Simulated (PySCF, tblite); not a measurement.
# C₃H₂BrF₃O: geometry, infrared bands and NMR shifts

Aim: predict the infrared bands and NMR shifts of C₃H₂BrF₃O (`O=C(Br)CC(F)(F)F`).

The runs use tblite 0.8.0 and PySCF 2.14.0, with density-fitted response routines of our own; the level of theory stands in each step. All values are computed, except where a source is named. Atoms are numbered from 0 throughout.

## Step 1: The starting structure

10 atoms, charge 0, multiplicity 1; geometry from: force field or distance geometry start.

Bonds of the start (Å): O0–C1 1.21, C1–Br2 1.95, C1–C3 1.50, C3–C4 1.51, C4–F5 1.38, C4–F6 1.40, C4–F7 1.39, C3–H8 1.10, C3–H9 1.13.

## Step 2: Optimising the geometry with GFN2-xTB

What the job is given:

```
{"job": {"kind": "relax", "xc": "GFN2-xTB", "basis": "xTB"}, "charge": 0, "multiplicity": 1}
O      0.794900     1.630800    -0.060800
C      1.189800     0.484600    -0.072700
Br     3.093300     0.083000    -0.136900
C      0.183900    -0.621000    -0.013100
C     -1.156800     0.061700     0.052800
F     -2.207600    -0.834200     0.099900
F     -1.290600     0.783400    -1.137600
F     -1.236300     0.911500     1.152100
H      0.285600    -1.319300    -0.863300
H      0.352700    -1.175900     0.957000
```

Command:

```bash
> OMP_NUM_THREADS=1 python probes_run.py task.json out
```

One launch serves the whole session: the jobs run in the order shown.

Log:

```text
step      E/eV     max force
  0    -810.01593    2.963
  1    -810.21557    4.238
  2    -810.34965    1.345
  3    -810.39600    0.654
  4    -810.42725    0.408
  5    -810.44111    0.522
  6    -810.46700    0.449
  7    -810.48199    0.375
  8    -810.49973    0.327
  9    -810.51584    0.353
 10    -810.53229    0.375
 11    -810.54503    0.284
 12    -810.55371    0.254
 13    -810.56020    0.215
 14    -810.56423    0.147
 15    -810.56581    0.092
 16    -810.56656    0.086
 17    -810.56722    0.082
 18    -810.56785    0.074
 19    -810.56826    0.042
 20    -810.56847    0.039
 21    -810.56859    0.042
 22    -810.56869    0.033
 23    -810.56874    0.018
 24    -810.56876    0.012
 25    -810.56878    0.013
 26    -810.56879    0.013
 27    -810.56880    0.007
```

Along the way:

| step | energy from step 0 (eV) | largest force (eV/Å) |
| --- | --- | --- |
| 0 | 0.0000 | 2.9634 |
| 1 | -0.1996 | 4.2384 |
| 2 | -0.3337 | 1.3448 |
| 3 | -0.3801 | 0.6542 |
| 4 | -0.4113 | 0.4075 |
| 5 | -0.4252 | 0.5224 |
| 6 | -0.4511 | 0.4485 |
| 7 | -0.4661 | 0.3748 |
| 8 | -0.4838 | 0.3267 |
| 9 | -0.4999 | 0.3526 |
| 10 | -0.5164 | 0.3753 |
| 11 | -0.5291 | 0.2836 |
| 12 | -0.5378 | 0.2544 |
| 13 | -0.5443 | 0.2151 |
| 14 | -0.5483 | 0.1466 |
| 15 | -0.5499 | 0.0923 |
| 16 | -0.5506 | 0.0862 |
| 17 | -0.5513 | 0.0822 |
| 18 | -0.5519 | 0.0744 |
| 19 | -0.5523 | 0.0416 |
| 20 | -0.5525 | 0.0386 |
| 21 | -0.5527 | 0.0417 |
| 22 | -0.5528 | 0.0334 |
| 23 | -0.5528 | 0.0175 |
| 24 | -0.5528 | 0.0124 |
| 25 | -0.5528 | 0.0130 |
| 26 | -0.5529 | 0.0130 |
| 27 | -0.5529 | 0.0070 |

Close pairs (by a distance rule), those that changed most:

| bond | before (Å) | after (Å) | change (Å) |
| --- | --- | --- | --- |
| C4–F6 | 1.399 | 1.334 | -0.064 |
| C4–F7 | 1.392 | 1.334 | -0.058 |
| C4–F5 | 1.382 | 1.341 | -0.041 |
| O0–C1 | 1.212 | 1.176 | -0.037 |
| C3–H9 | 1.130 | 1.094 | -0.036 |
| C3–C4 | 1.506 | 1.527 | +0.021 |
| C1–Br2 | 1.946 | 1.958 | +0.012 |
| C3–H8 | 1.105 | 1.094 | -0.011 |

The end geometry stands in the next job.

## Step 3: Harmonic vibrations with GFN2-xTB

What the job is given:

```
{"job": {"kind": "ir", "xc": "GFN2-xTB", "basis": "xTB"}, "charge": 0, "multiplicity": 1}
O      1.086840     1.749042    -0.093573
C      1.234552     0.583170    -0.066000
Br     3.037129    -0.179410    -0.131200
C      0.211452    -0.510821     0.017512
C     -1.212073     0.040045     0.036350
F     -2.098782    -0.963754     0.103245
F     -1.499863     0.737853    -1.063613
F     -1.439963     0.827919     1.088127
H      0.315852    -1.181937    -0.840467
H      0.373740    -1.097454     0.927090
```

Log:

```text
mode    cm-1     km/mol
  1      35.5      3.54
  2      67.3      6.14
  3     112.4      3.89
  4     193.9      1.31
  5     310.0      1.30
  6     318.4      3.12
  7     348.2      3.33
  8     446.3     13.15
  9     475.3      7.67
 10     485.7      0.34
 11     560.7    102.53
 12     712.5     67.10
 13     836.6      2.96
 14     868.4      0.14
 15     965.2     90.28
 16    1043.3    132.15
 17    1069.2    198.82
 18    1171.5    208.35
 19    1174.0    200.82
 20    1285.1    220.70
 21    1376.3     30.56
 22    1874.7    454.81
 23    2965.6      3.94
 24    2973.6     20.25
```

Which atoms move in the most intense modes:

| cm⁻¹ | km/mol | atoms |
| --- | --- | --- |
| 561 | 102.5 | C3 22 %, F5 17 %, F7 15 %, F6 15 % |
| 965 | 90.3 | C3 34 %, C1 27 %, H9 13 %, H8 12 % |
| 1043 | 132.2 | H9 26 %, H8 26 %, C4 25 % |
| 1069 | 198.8 | C4 69 %, F5 22 % |
| 1172 | 208.3 | C4 68 %, H9 11 % |
| 1174 | 200.8 | C4 47 %, H8 26 %, H9 16 % |
| 1285 | 220.7 | C3 37 %, H8 27 %, H9 26 % |
| 1875 | 454.8 | C1 60 %, O0 39 % |

## Step 4: Shielding tensors: PBE0/pcSseg-1

Settings changed since step 3:

```diff
@@ -1,2 +1,2 @@
-{"job": {"kind": "ir", "xc": "GFN2-xTB", "basis": "xTB"}, "charge": 0, "multiplicity": 1}
+{"job": {"kind": "nmr", "xc": "PBE0", "basis": "pcSseg-1"}, "charge": 0, "multiplicity": 1}
 O      1.086840     1.749042    -0.093573
```

Method: GIAO PBE0/pcSseg-1 NMR shielding, non-relativistic, gas phase.

Log:

```text
coarse grid: 48896 points
cycle   1  E = -3063.0884608411  dE =  2.096e-01  |g| = 1.337e+00  |ddm| = 3.000e+00
cycle   2  E = -3062.3500542691  dE =  7.384e-01  |g| = 2.366e+00  |ddm| = 2.158e+00
cycle   3  E = -3063.3004920722  dE = -9.504e-01  |g| = 4.643e-01  |ddm| = 1.817e+00
cycle   4  E = -3063.3362041714  dE = -3.571e-02  |g| = 1.846e-01  |ddm| = 4.532e-01
cycle   5  E = -3063.3417472403  dE = -5.543e-03  |g| = 3.572e-02  |ddm| = 1.298e-01
cycle   6  E = -3063.3418947832  dE = -1.475e-04  |g| = 9.342e-03  |ddm| = 2.827e-02
cycle   7  E = -3063.3419132852  dE = -1.850e-05  |g| = 2.867e-03  |ddm| = 1.266e-02
cycle   8  E = -3063.3419152159  dE = -1.931e-06  |g| = 8.992e-04  |ddm| = 3.290e-03
final grid: 103464 points
cycle   9  E = -3063.3418516070  dE =  1.972e-07  |g| = 1.392e-03  |ddm| = 2.489e-03
cycle  10  E = -3063.3418507232  dE =  8.838e-07  |g| = 2.496e-03  |ddm| = 3.619e-03
cycle  11  E = -3063.3418520165  dE = -1.293e-06  |g| = 3.512e-04  |ddm| = 2.359e-03
cycle  12  E = -3063.3418520397  dE = -2.326e-08  |g| = 4.560e-05  |ddm| = 2.219e-04
cycle  13  E = -3063.3418520401  dE = -3.943e-10  |g| = 6.040e-06  |ddm| = 3.875e-05
converged SCF energy = -3063.3418520401

GIAO shielding tensors (ppm)
atom      isotropic    diamagn.    paramagn.     s11        s22        s33       span
  0 O     -304.208     397.539    -701.747   -739.698   -400.985    228.060    967.757
  1 C        4.505     247.352    -242.847    -96.532     50.176     59.870    156.402
  2 Br    1531.565    3122.118   -1590.554    629.325   1142.841   2822.528   2193.202
  3 C      129.376     253.262    -123.887    103.761    107.113    177.253     73.491
  4 C       56.769     239.102    -182.333     52.466     58.462     59.380      6.914
  5 F      250.030     471.555    -221.526    168.991    238.180    342.918    173.927
  6 F      253.484     473.214    -219.730    173.729    251.897    334.824    161.095
  7 F      253.308     473.185    -219.876    173.377    252.048    334.500    161.123
  8 H       27.821      28.733      -0.912     23.886     28.279     31.297      7.412
  9 H       27.822      28.688      -0.866     23.992     28.371     31.104      7.112
```

It took 21 s on 1 thread of Arm Neoverse V1, shared host; peak memory 0.83 GiB.

The references, computed at this level on geometries of the same kind, shield at (ppm): ¹H TMS 31.72, ¹³C TMS 186.9, ¹⁹F CFCl3 170.9, ¹⁷O H2O 336.1, ⁷⁹Br HBr 2622. Their shielding less the atom's gives the shift. The references are single molecules in the gas phase, so shifts against H2O, NH3, PH3, H3PO4 or CFCl3 are not on the usual liquid scales and can be off by tens of ppm. Atoms listed in one row are averaged.

| atoms | environment | σ (ppm) | δ (ppm) | δ scaled to CDCl3 |
| --- | --- | --- | --- | --- |
| C1 | carbonyl carbon | 4.5 | 182.4 | 161.3 |
| C4 | CF3 carbon | 56.8 | 130.2 | 125.1 |
| C3 | sp3 CH2 α to a carbonyl | 129.4 | 57.5 | 54.3 |
| H8, H9 | hydrogen on an sp3 CH2 α to a carbonyl | 27.82 | 3.90 | 3.78 |
| O0 | carbonyl oxygen | -304.2 | 640.3 | – |
| Br2 | bromine bonded to C | 1532 | 1090 | – |
| F5, F6, F7 | fluorine of a CF3 group | 252.3 | -81.3 | – |

The scaled column applies a straight-line fit of computed shieldings to shifts measured in CDCl3, with any fitted terms for Cl, Br or S neighbours, and one for carbons that bear F (root-mean-square error 0.16 ppm for H, 1.9 ppm for C).

The run also stored atomic charges by several schemes (e):

| atoms | Mulliken | IAO | Hirshfeld | ESP fit |
| --- | --- | --- | --- | --- |
| O0 | -0.25 | -0.30 | -0.17 | -0.31 |
| C1 | 0.24 | 0.34 | 0.18 | 0.37 |
| Br2 | -0.14 | -0.08 | -0.05 | -0.12 |
| C3 | -0.27 | -0.36 | -0.09 | -0.22 |
| C4 | 0.80 | 0.82 | 0.26 | 0.79 |
| F5, F6, F7 | -0.26 | -0.28 | -0.09 | -0.24 |

Mayer bond orders: O0–C1 2.12, C1–Br2 0.96, C1–C3 0.88, C3–C4 1.01, C4–F5 1.00, C4–F6 1.02, C4–F7 1.02.

## Step 5: What came out

```
                                                                 quantity                   value
                                strongest single infrared mode (GFN2-xTB)   1875 cm⁻¹, 455 km/mol
                                             zero-point energy (GFN2-xTB)           31.0 kcal/mol
                                   ¹³C shifts against TMS (PBE0/pcSseg-1)  182.4, 130.2, 57.5 ppm
   ¹H shifts against TMS (PBE0/pcSseg-1, means over atoms taken as alike)                3.90 ppm
                                   ¹⁷O shifts against H2O (PBE0/pcSseg-1)               640.3 ppm
                                  ⁷⁹Br shifts against HBr (PBE0/pcSseg-1)                1090 ppm
¹⁹F shifts against CFCl3 (PBE0/pcSseg-1, means over atoms taken as alike)               -81.3 ppm
```

**Reading.** Relaxing lowered the energy by 0.553 eV in 27 steps; the close pair that moved most is C4–F6, from 1.399 to 1.334 Å. All 24 modes are real, so the xTB geometry is a minimum. The strongest single mode, at 1875 cm⁻¹, moves mainly C1 and O0. GFN2-xTB is a fitted tight-binding method: band positions and strengths are rough. Its intensities can rank the bands wrongly. C1 stands next to heavy halogen, whose spin-orbit shielding this run leaves out, so the computed shift lies too far downfield, most of all for carbon beside Br or I. At PBE0/pcSseg-1: The largest span, 2193 ppm, is at Br2, where the paramagnetic term is -1591 ppm. Spin-orbit coupling is left out, which matters for shieldings and couplings at and beside the heavy atoms.
